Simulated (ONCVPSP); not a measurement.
# Pseudopotential generation for O: ONCV, PBE

Aim: build the potential from the settings below, then test how well it stands in for the atom: other configurations, scattering, ghost states and the plane-wave cutoff that it needs.

Method: ONCVPSP 4.0.1.1 (patched build), PBE, scalar-relativistic.

### Step 1. Settings

Typed settings, in words:

```json
{"element": "oxygen (O, Z = 8)", "type": "optimised norm-conserving Vanderbilt (ONCV)", "frozen core": "[He]", "valence charge": "6", "reference configuration": "2s2 2p3 (charge +1)", "partial waves": "2s: rc 0.65 bohr, ncon 4, nbas 8, qcut 12.2 1/bohr, 3 projectors, debl 0.4 Ha; 2p: rc 2.00 bohr, ncon 4, nbas 9, qcut 7.5 1/bohr, 2 projectors, debl 2 Ha", "local potential": "polynomial inside 0.60 bohr (lpopt 5, dvloc0 0 Ha)", "core correction": "not asked for"}
```

An earlier all-electron run gives the scale for the radii.

All-electron outer shells of the reference configuration (PBE, scalar-relativistic, ld1.x):

```
shell  level (eV)  outermost node (bohr)  outermost maximum (bohr)
   1s     -533.57                      –                      0.13
   2s      -39.66                   0.28                      0.86
   2p      -24.45                      –                      0.79
```

### Step 2. Generation

O.dat reads:

```
# ATOM AND REFERENCE CONFIGURATION
# atsym  z   nc   nv     iexc    psfile
  O 8.00    1    2        4      upf
#
#   n    l    f
    1    0    2.00
    2    0    2.00
    2    1    3.00
#
# PSEUDOPOTENTIAL AND OPTIMIZATION
# lmax
    1
#
#   l,   rc,      ep,       ncon, nbas, qcut
    0    0.65    0.00    4    8   12.20
    1    2.00    0.00    4    9    7.50
#
# LOCAL POTENTIAL
# lloc, lpopt,  rc(5),   dvloc0
    4    5    0.60    0.00
#
# VANDERBILT-KLEINMAN-BYLANDER PROJECTORs
# l, nproj, debl
    0    3    0.40
    1    2    2.00
#
# MODEL CORE CHARGE
# icmod, fcfact, rcfact
    0    0.00    0.00
#
# LOG DERIVATIVE ANALYSIS
# epsh1, epsh2, depsh
   -3.00    5.00    0.02
#
# OUTPUT GRID
# rlmax, drl
    6.00    0.01
#
# TEST CONFIGURATIONS
# ncnf
    4
# nvcnf
#   n    l    f
    2
    2    0    2.00
    2    1    4.00
#
    2
    2    0    2.00
    2    1    2.00
#
    2
    2    0    2.00
    2    1    1.00
#
    2
    2    0    2.00
    2    1    3.50
#
```

Command:

```bash
$ oncvpsp.x < O.dat > O.out
```

The output, O.out (without the consistency checks and plot data):

```text
ONCVPSP  (Optimized Norm-Conservinng Vanderbilt PSeudopotential)
scalar-relativistic version 4.0.1.1, modified

#   n    l    f        energy (Ha)
    1    0    2.00    -1.9608191E+01
    2    0    2.00    -1.4576146E+00
    2    1    3.00    -8.9851879E-01

Reference configufation results
  iterations    21
  all-electron total energy (Ha)   -7.43980121D+01

Begin loop to  construct optimized pseudo wave functions
and semi-local pseudopoentials for all angular momenta

WARNING wellstate: negative energy specified for n= 3 l=  0
WARNING scattering state with energy  0.25000000
WARNING will be used for the first projector

   Wellstate for l =  0  n =  3
     eigenvalue =   0.2500
     asymptotic potential =   0.7500
     half-point radius =  2.5226

   Wellstate for l =  0  n =  4
     eigenvalue =   0.6500
     asymptotic potential =   1.1500
     half-point radius =  4.6543

Calculating optimized projector #   1

 for l=   0

    Fraction of norm inside rc  0.161990
    Optimizing pswf for qcut=  12.21 a_B^-1,  ecut=  74.53 Ha
    Residual kinetic energy error=  2.85D-04 Ha

    Energy error per electron        Cutoff
         Ha          eV             Ha
         0.01000     0.27211       29.28
         0.00100     0.02721       42.04
         0.00010     0.00272      255.20
         0.00001     0.00027      424.92

Calculating optimized projector #   2

 for l=   0

    Fraction of norm inside rc  0.035138
    Optimizing pswf for qcut=  12.21 a_B^-1,  ecut=  74.53 Ha
    Residual kinetic energy error=  2.76D-04 Ha

    Energy error per electron        Cutoff
         Ha          eV             Ha
         0.01000     0.27211       27.67
         0.00100     0.02721       51.26
         0.00010     0.00272      186.48
         0.00001     0.00027      542.07

Calculating optimized projector #   3

 for l=   0

    Fraction of norm inside rc  0.020168
    Optimizing pswf for qcut=  12.21 a_B^-1,  ecut=  74.53 Ha
    Residual kinetic energy error=  2.24D-04 Ha

    Energy error per electron        Cutoff
         Ha          eV             Ha
         0.01000     0.27211       24.36
         0.00100     0.02721       49.84
         0.00010     0.00272      100.66
         0.00001     0.00027      513.73

   Wellstate for l =  1  n =  4
     eigenvalue =   1.1015
     asymptotic potential =   1.6015
     half-point radius =  3.9454

Calculating optimized projector #   1

 for l=   1

    Fraction of norm inside rc  0.921487
    Optimizing pswf for qcut=   7.49 a_B^-1,  ecut=  28.06 Ha
    Residual kinetic energy error=  3.00D-07 Ha

    Energy error per electron        Cutoff
         Ha          eV             Ha
         0.01000     0.27211       15.20
         0.00100     0.02721       18.98
         0.00010     0.00272       22.18
         0.00001     0.00027       24.79

Calculating optimized projector #   2

 for l=   1

    Fraction of norm inside rc  0.190018
    Optimizing pswf for qcut=   7.49 a_B^-1,  ecut=  28.06 Ha
    Residual kinetic energy error=  4.10D-06 Ha

    Energy error per electron        Cutoff
         Ha          eV             Ha
         0.01000     0.27211       15.97
         0.00100     0.02721       20.56
         0.00010     0.00272       24.07
         0.00001     0.00027       26.94

Construct Vanderbilt / Kleinmman-Bylander projectors

B matrix Hermiticity error, ll=   0
   1   2    7.6103E-05
   1   3   -7.2460E-05
   2   3    6.8962E-06

  Orthonormal projector coefficients -5.5032E+02 -5.4180E+01  9.4657E+00

B matrix Hermiticity error, ll=   1
   1   2   -6.8996E-05

  Orthonormal projector coefficients -3.9447E+00 -1.3020E+00

Pseudoatom total energy  -14.856067

Diagnostic tests using Vanderbilt-Kleinman-Bylander pseudopotentials
  1 or more projectors used as specified by nproj input data

   l    rcore       rmatch      e in        delta e   norm test  slope test

   0   0.6518857   0.6716784  -1.4576146  -0.0000097   1.0000534   1.0000456
   0   0.6518857   0.6716784   0.2500000   0.0000378   1.0002983   1.0002983
   0   0.6518857   0.6716784   0.6500000   0.0000455   1.0003116   1.0003116

   1   2.0072055   2.0681486  -0.8985188  -0.0000006   1.0000399   1.0000430
   1   2.0072055   2.0681486   1.1014812   0.0000120   1.0000511   1.0000511

 Testing for bound ghosts
   n   l    E NL Schr. Eq   E Basis Diag.   E Cutoff

       0                      -24.334866    814.36  WARNING - GHOST(-)
   1   0       -1.457624       -1.227049    814.36

   2   1       -0.898519       -0.898495     98.27

 Testing for highly-localized positive-energy ghosts
       l    <radius>/rc     E Basis Diag.   E Cutoff

       0        0.527810       10.258363    814.36  WARNING - GHOST(+)

Test configuration 0

   n   l     f        eae           eps        diff
   1   0  2.0000  -19.60819054
   2   0  2.0000   -1.45761465   -1.45762432   -9.67D-06
   2   1  3.0000   -0.89851879   -0.89851937   -5.86D-07

    Total energies and differences
      AE_ref= -7.43980121D+01  AE_tst= -7.43980121D+01  dif=  0.00D+00
      PS_ref= -1.48560665D+01  PS_tst= -1.48560665D+01  dif= -5.33D-15
      PSP excitation error=  5.33D-15

Test configuration 1

   n   l     f        eae           eps        diff
   1   0  2.0000  -18.91476935
   2   0  2.0000   -0.88057190   -0.87866988    1.90D-03
   2   1  4.0000   -0.33186936   -0.33681393   -4.94D-03

    Total energies and differences
      AE_ref= -7.43980121D+01  AE_tst= -7.50018258D+01  dif= -6.04D-01
      PS_ref= -1.48560665D+01  PS_tst= -1.54636445D+01  dif= -6.08D-01
      PSP excitation error=  3.76D-03

Test configuration 2

   n   l     f        eae           eps        diff
   1   0  2.0000  -20.49678569
   2   0  2.0000   -2.14418580   -2.13522379    8.96D-03
   2   1  2.0000   -1.58911092   -1.56384325    2.53D-02

    Total energies and differences
      AE_ref= -7.43980121D+01  AE_tst= -7.31637494D+01  dif=  1.23D+00
      PS_ref= -1.48560665D+01  PS_tst= -1.36322851D+01  dif=  1.22D+00
      PSP excitation error=  1.05D-02

Test configuration 3

   n   l     f        eae           eps        diff
   1   0  2.0000  -21.56493167
   2   0  2.0000   -2.92121457   -2.88623728    3.50D-02
   2   1  1.0000   -2.38713604   -2.30693104    8.02D-02

    Total energies and differences
      AE_ref= -7.43980121D+01  AE_tst= -7.11841145D+01  dif=  3.21D+00
      PS_ref= -1.48560665D+01  PS_tst= -1.17025055D+01  dif=  3.15D+00
      PSP excitation error=  6.03D-02

Test configuration 4

   n   l     f        eae           eps        diff
   1   0  2.0000  -19.23557616
   2   0  2.0000   -1.15363347   -1.15363345    1.79D-08
   2   1  3.5000   -0.59818768   -0.60255466   -4.37D-03

    Total energies and differences
      AE_ref= -7.43980121D+01  AE_tst= -7.47708363D+01  dif= -3.73D-01
      PS_ref= -1.48560665D+01  PS_tst= -1.52301848D+01  dif= -3.74D-01
      PSP excitation error=  1.29D-03
```

Wall time 2.3 s (1 thread of Intel Xeon 6975P-C, shared host).

The projector energies used in the s channel were -1.458, 0.250, 0.650 Ha; the program set a typed value aside.

Partial waves on a coarse radial grid (AE all-electron, PS pseudo):

| r (bohr) | 2s AE | 2s PS | 2p AE | 2p PS |
| --- | --- | --- | --- | --- |
| 0.100 | -0.4400 | 0.0841 | 0.1140 | 0.0348 |
| 0.200 | -0.2552 | 0.1920 | 0.3199 | 0.1335 |
| 0.300 | 0.0861 | 0.3378 | 0.5182 | 0.2804 |
| 0.400 | 0.4111 | 0.5105 | 0.6766 | 0.4531 |
| 0.500 | 0.6653 | 0.6875 | 0.7902 | 0.6268 |
| 0.600 | 0.8399 | 0.8404 | 0.8623 | 0.7793 |
| 0.700 | 0.9425 | 0.9425 | 0.8986 | 0.8938 |
| 0.800 | 0.9876 | 0.9876 | 0.9065 | 0.9623 |
| 0.900 | 0.9895 | 0.9895 | 0.8931 | 0.9845 |
| 1.000 | 0.9611 | 0.9610 | 0.8645 | 0.9670 |
| 1.100 | 0.9126 | 0.9125 | 0.8255 | 0.9203 |
| 1.200 | 0.8519 | 0.8519 | 0.7800 | 0.8559 |
| 1.300 | 0.7848 | 0.7848 | 0.7308 | 0.7843 |
| 1.400 | 0.7155 | 0.7155 | 0.6801 | 0.7132 |
| 1.500 | 0.6468 | 0.6468 | 0.6293 | 0.6469 |
| 1.600 | 0.5807 | 0.5807 | 0.5797 | 0.5874 |
| 1.700 | 0.5184 | 0.5184 | 0.5319 | 0.5344 |
| 1.800 | 0.4606 | 0.4605 | 0.4864 | 0.4869 |
| 1.900 | 0.4076 | 0.4075 | 0.4436 | 0.4436 |
| 2.000 | 0.3594 | 0.3594 | 0.4036 | 0.4036 |
| 2.100 | 0.3161 | 0.3161 | 0.3665 | 0.3665 |
| 2.200 | 0.2772 | 0.2772 | 0.3322 | 0.3322 |
| 2.300 | 0.2426 | 0.2426 | 0.3006 | 0.3006 |
| 2.400 | 0.2119 | 0.2119 | 0.2716 | 0.2716 |
| 2.500 | 0.1847 | 0.1847 | 0.2451 | 0.2451 |
| 2.600 | 0.1608 | 0.1608 | 0.2209 | 0.2209 |

### Step 3. Transferability, from the output's test configurations

The tests as a table, with energies relative to 2s2 2p3.

| valence configuration | charge | ΔE all-electron (eV) | error AE − PS (meV) |
| --- | --- | --- | --- |
| 2s2 2p4 | 0 | -16.431 | +102 |
| 2s2 2p2 | +2 | 33.587 | +286 |
| 2s2 2p1 | +3 | 87.454 | +1641 |
| 2s2 2p3.5 | +0.5 | -10.145 | +35 |

### Step 4. Scattering by logarithmic derivatives

Taken from the files of the generation run. The phase is arctan(r·R′/R) of the radial function R, unwrapped, with energies in Ha. A pole is an energy at which the radial function vanishes at the test radius. The pseudo phase is shifted by a multiple of π to meet the all-electron one at the reference energy. Levels narrower than the energy grid can be missing from the poles. The last column is the largest difference on the grid between −0.5 and +0.5 Ha.

| channel | radius (bohr) | reference (Ha) | poles AE | poles PS | window around the reference with phases within 0.05 rad (Ha) | largest difference near zero (rad) |
| --- | --- | --- | --- | --- | --- | --- |
| s | 0.66 | -1.46 | none | none | the whole range | 0.000 |
| p | 2.03 | -0.90 | -0.70, 3.06 | -0.70, 3.02 | below 4.4 | 0.002 |

Phases (rad) along the scan:

| E (Ha) | p AE | p PS | s AE | s PS |
| --- | --- | --- | --- | --- |
| -2.98 | 1.282 | 1.282 | 0.083 | 0.083 |
| -2.54 | 1.239 | 1.238 | -0.025 | -0.025 |
| -2.10 | 1.167 | 1.166 | -0.135 | -0.135 |
| -1.66 | 1.013 | 1.012 | -0.245 | -0.245 |
| -1.22 | 0.296 | 0.294 | -0.354 | -0.354 |
| -0.78 | -1.469 | -1.470 | -0.457 | -0.457 |
| -0.34 | -1.841 | -1.842 | -0.554 | -0.554 |
| 0.10 | -2.173 | -2.175 | -0.644 | -0.644 |
| 0.54 | -2.953 | -2.955 | -0.726 | -0.726 |
| 0.98 | -3.967 | -3.967 | -0.800 | -0.800 |
| 1.42 | -4.355 | -4.356 | -0.867 | -0.867 |
| 1.86 | -4.518 | -4.518 | -0.927 | -0.927 |
| 2.30 | -4.609 | -4.611 | -0.982 | -0.982 |
| 2.74 | -4.673 | -4.676 | -1.030 | -1.030 |
| 3.18 | -4.726 | -4.731 | -1.074 | -1.074 |
| 3.62 | -4.777 | -4.788 | -1.114 | -1.114 |
| 4.06 | -4.836 | -4.859 | -1.150 | -1.150 |
| 4.50 | -4.921 | -4.978 | -1.183 | -1.183 |
| 4.94 | -5.085 | -5.294 | -1.212 | -1.213 |

### Step 5. Plane-wave cutoff and ghosts

From the same output: the cutoffs (Ha) at which the residual kinetic energy of the hardest occupied pseudo-wave falls to 1 and 0.1 mHa per electron are 42 Ha and 255 Ha.

The program's own ghost test: GHOST(-) flagged for s at -662.2 eV; GHOST(+) flagged for s at 279.1 eV.

Cutoff (Ha) at which the first wave of each channel reaches a given error (Ha per electron):

| error | s | p |
| --- | --- | --- |
| 1.0e-02 | 29.3 | 15.2 |
| 3.2e-03 | 35.6 | 17.2 |
| 1.0e-03 | 42.0 | 19.0 |
| 3.2e-04 | 69.1 | 20.8 |
| 1.0e-04 | 255.2 | 22.2 |
| 3.2e-05 | 386.9 | 23.5 |
| 1.0e-05 | 424.9 | 24.8 |

### Step 6. Outcome

| quantity | value |
| --- | --- |
| cutoffs for 1 and 0.1 mHa per electron, occupied waves | 42 Ha and 255 Ha |
| bound ghosts | s at -662.19 eV |
| GHOST(+) flags | s at 279 eV |
| largest test error (AE − PS) | +1641 meV, for 2s2 2p1 |
| largest phase difference near zero energy, channels read | 0.002 rad |
| projector energies reset by the program | s: -1.458, 0.250, 0.650 Ha |

It has a bound ghost (s), a state that the atom doesn't have, and that rules the file out. The worst unpolarised test, 2s2 2p1, is off by 1641 meV on 87.5 eV; by total energies transferability rates as poor. That test lies far up in energy; among those under 40 eV, nearer to bonding, the largest error is 286 meV. The potential is hard: the looser tolerance needs 42 Ha. The tighter tolerance needs 255 Ha, and converged work needs a cutoff nearer that. At the looser tolerance the 2s wave is the slowest; 2p needs 19 Ha. Near zero energy the phases of the channels with partial waves agree within 0.002 rad. The program also flags highly localised states, GHOST(+) (s). All of this concerns the isolated atom, not yet a solid.
